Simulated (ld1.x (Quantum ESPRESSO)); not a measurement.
# Nickel: generating and testing an ultrasoft potential

Task: generate the file, and judge it by its errors in other configurations, its logarithmic derivatives, its ghosts and its cutoff.

Program: ld1.x (Quantum ESPRESSO) 7.5. Reference atom: PBE, scalar-relativistic, spherical and spin-unpolarised. All values are calculated.

### Step 1. The atom and the settings

Typed settings, in words:

```json
{
  "element": "nickel (Ni, Z = 28)",
  "type": "ultrasoft",
  "frozen core": "[Ne]",
  "valence charge": "18",
  "reference configuration": "3s2 3p6 3d9 4s1 4p0",
  "partial waves": "3s (bound): rcut 1.00, rcutus 1.05 bohr; 4s (bound): rcut 1.00, rcutus 1.05 bohr; 3p (bound): rcut 1.30, rcutus 1.50 bohr; 4p (bound, empty): rcut 1.30, rcutus 1.50 bohr; 3d (bound): rcut 1.05, rcutus 1.40 bohr; 3d channel at 0.3 Ry: rcut 1.05, rcutus 1.40 bohr",
  "local potential": "all-electron potential smoothed inside 0.95 bohr (lloc = -1)",
  "core correction": "not asked for",
  "augmentation charge": "PSQ, inside the norm-conserving radii"
}
```

### Step 2. Generating the potential

Ni.in reads:

```
 &input
   title='Ni', zed=28., rel=1, dft='PBE', iswitch=3,
   config='[Ar] 3d9 4s1 4p0',
   nld=3, rlderiv=1.65, eminld=-10.0, emaxld=5.0, deld=0.04
 /
 &inputp
   pseudotype=3, tm=.true., lloc=-1, rcloc=0.95,
   nlcc=.false.,
   which_augfun='PSQ', rmatch_augfun_nc=.true.,
   file_pseudopw='Ni.UPF', file_wfcaegen='ae.wfc', file_wfcncgen='nc.wfc', file_beta='beta', file_chi='chi', file_wfcusgen='us.wfc'
 /
6
3S  1  0   2.00   0.00  1.00  1.05  0.0
4S  2  0   1.00   0.00  1.00  1.05  0.0
3P  2  1   6.00   0.00  1.30  1.50  0.0
4P  3  1   0.00   0.00  1.30  1.50  0.0
3D  3  2   9.00   0.00  1.05  1.40  0.0
3D  3  2   0.00   0.30  1.05  1.40  0.0
 &test
   configts(1)='3s2 3p6 3d9 4s1 4p0'
 /
```

Command:

```console
$ ld1.x < Ni.in > Ni.out
```

Output in Ni.out (without the banner and most projector matrices):

```text
     Program LD1 v.7.5
     --------------------------- All-electron run ----------------------------

     Ni
     scalar relativistic calculation

     atomic number is 28.00
     dft =PBE   lsd =0 sic =0 latt =0  beta=0.20 tr2=1.0E-14
     Exchange-correlation= PBE
                           (   1   4   3   4   0   0   0)
     mesh =1195 r(mesh) =  98.77016 a.u. xmin = -7.00 dx = 0.01250
     1 Ry =  13.60569312 eV, c = 137.03599908

     n l     nl                  e(Ry)          e(Ha)          e(eV)
     1 0     1S 1( 2.00)      -603.2211      -301.6105     -8207.2406
     2 0     2S 1( 2.00)       -71.7555       -35.8778      -976.2834
     2 1     2P 1( 6.00)       -61.6794       -30.8397      -839.1916
     3 0     3S 1( 2.00)        -7.7914        -3.8957      -106.0080
     3 1     3P 1( 6.00)        -4.8854        -2.4427       -66.4695
     3 2     3D 1( 9.00)        -0.3414        -0.1707        -4.6443
     4 0     4S 1( 1.00)        -0.3302        -0.1651        -4.4922
     4 1     4P 1( 0.00)        -0.0553        -0.0276        -0.7523

     final scf error:  4.9E-15 reached in  30 iterations

     Etot =   -3041.194656 Ry,   -1520.597328 Ha,  -41377.561212 eV

     Ekin =    3083.380159 Ry,    1541.690080 Ha,   41951.524230 eV
     Encl =   -7308.443617 Ry,   -3654.221809 Ha,  -99436.441061 eV
     Eh   =    1310.778648 Ry,     655.389324 Ha,   17834.052030 eV
     Exc  =    -126.909845 Ry,     -63.454923 Ha,   -1726.696411 eV

     normalization and overlap integrals

     s(1S/1S) =  1.000000  <r> =   0.0541  <r2> =    0.0039  r(max) =   0.0353
     s(2S/2S) =  1.000000  <r> =   0.2449  <r2> =    0.0708  r(max) =   0.2055
     s(2P/2P) =  1.000000  <r> =   0.2153  <r2> =    0.0569  r(max) =   0.1641
     s(3S/3S) =  1.000000  <r> =   0.7430  <r2> =    0.6384  r(max) =   0.6410
     s(3P/3P) =  1.000000  <r> =   0.7841  <r2> =    0.7278  r(max) =   0.6491
     s(3D/3D) =  1.000000  <r> =   1.1115  <r2> =    1.7744  r(max) =   0.6410
     s(4S/4S) =  1.000000  <r> =   3.0183  <r2> =   10.7675  r(max) =   2.3521
     s(4P/4P) =  1.000000  <r> =   5.1647  <r2> =   33.0168  r(max) =   3.6888

     ------------------------ End of All-electron run ------------------------

     --------------------- Generating US pseudopotential ---------------------

      Generating local potential from pseudized AE potential:
      Matching radius rcloc =   0.9500

      Local pseudo, rcloc= 0.944 Estimated cut-off energy=    28.01 Ry
      Wfc-us  3S rcutus= 1.044  Estimated cut-off energy=    47.64 Ry
      Wfc-us  4S rcutus= 1.044  Estimated cut-off energy=    89.03 Ry
      Wfc-us  3P rcutus= 1.519  Estimated cut-off energy=    37.36 Ry
      Wfc-us  4P rcutus= 1.519  Estimated cut-off energy=    70.79 Ry
      Wfc-us  3D rcutus= 1.409  Estimated cut-off energy=    58.23 Ry
      Wfc-us  3D rcutus= 1.409  Estimated cut-off energy=    64.63 Ry

     Q pseudized with Bessel functions
     Expected ecutrho=     363.5314 due to l1=  2   l2=  2

     ------------------- End of pseudopotential generation -------------------

     [... the all-electron block is printed once more ...]


     Computing logarithmic derivative in   1.64718
     Computing logarithmic derivative in   1.64718
     Computing the partial wave expansion
     R is outside the sphere for l=    0 j= 0.00
     R is outside the sphere for l=    0 j= 0.00
     R is outside the sphere for l=    1 j= 0.00
     R is outside the sphere for l=    1 j= 0.00
     R is outside the sphere for l=    2 j= 0.00
     R is outside the sphere for l=    2 j= 0.00

     ---------------------- Testing the pseudopotential ----------------------

     Ni
     scalar relativistic calculation

     atomic number is 28.00   valence charge is 18.00
     dft =PBE   lsd =0 sic =0 latt =0  beta=0.20 tr2=1.0E-14
     mesh =1195 r(mesh) =  98.77016 xmin = -7.00 dx = 0.01250

     n l     nl             e AE (Ry)        e PS (Ry)    De AE-PS (Ry)
     1 0     3S   1( 2.00)       -7.79144       -7.79135       -0.00009
     2 1     3P   1( 6.00)       -4.88542       -4.88536       -0.00006
     3 2     3D   1( 9.00)       -0.34135       -0.34128       -0.00007
     2 0     4S   1( 1.00)       -0.33017       -0.33014       -0.00003
     3 1     4P   1( 0.00)       -0.05529       -0.05528       -0.00002

     eps = 3.8E-15  iter = 10

     Etot =   -3041.194656 Ry,   -1520.597328 Ha,  -41377.561212 eV
     Etotps =  -342.691508 Ry,    -171.345754 Ha,   -4662.555489 eV

     Ekin =      71.780979 Ry,      35.890489 Ha,     976.629971 eV
     Encl =    -800.100536 Ry,    -400.050268 Ha,  -10885.922355 eV
     Ehrt =     304.644040 Ry,     152.322020 Ha,    4144.893321 eV
     Ecxc =     -33.588426 Ry,     -16.794213 Ha,    -456.993822 eV
     Epseu=     114.572435 Ry,      57.286218 Ha,    1558.837396 eV

     ---------------------- End of pseudopotential test ----------------------
```

It took 2.2 s on 1 thread, shared host. This counts the later configuration tests of the new file too.

Partial waves on a coarse radial grid (AE all-electron, PS pseudo):

| r (bohr) | 3s AE | 3s PS |
| --- | --- | --- |
| 0.075 | -0.0596 | 0.3399 |
| 0.150 | -0.6693 | 0.6592 |
| 0.225 | -0.5148 | 0.9396 |
| 0.300 | -0.0004 | 1.1663 |
| 0.375 | 0.5314 | 1.3300 |
| 0.450 | 0.9340 | 1.4271 |
| 0.525 | 1.1777 | 1.4598 |
| 0.600 | 1.2832 | 1.4355 |
| 0.675 | 1.2877 | 1.3656 |
| 0.750 | 1.2261 | 1.2633 |
| 0.825 | 1.1269 | 1.1423 |
| 0.900 | 1.0100 | 1.0146 |
| 0.975 | 0.8886 | 0.8892 |
| 1.050 | 0.7711 | 0.7711 |
| 1.125 | 0.6619 | 0.6619 |
| 1.200 | 0.5635 | 0.5635 |
| 1.275 | 0.4764 | 0.4764 |
| 1.350 | 0.4008 | 0.4008 |
| 1.425 | 0.3355 | 0.3355 |
| 1.500 | 0.2799 | 0.2799 |
| 1.575 | 0.2329 | 0.2329 |
| 1.650 | 0.1932 | 0.1932 |
| 1.725 | 0.1599 | 0.1599 |
| 1.800 | 0.1322 | 0.1322 |
| 1.875 | 0.1090 | 0.1090 |
| 1.950 | 0.0898 | 0.0898 |

(Continued in part 2 of 2.)
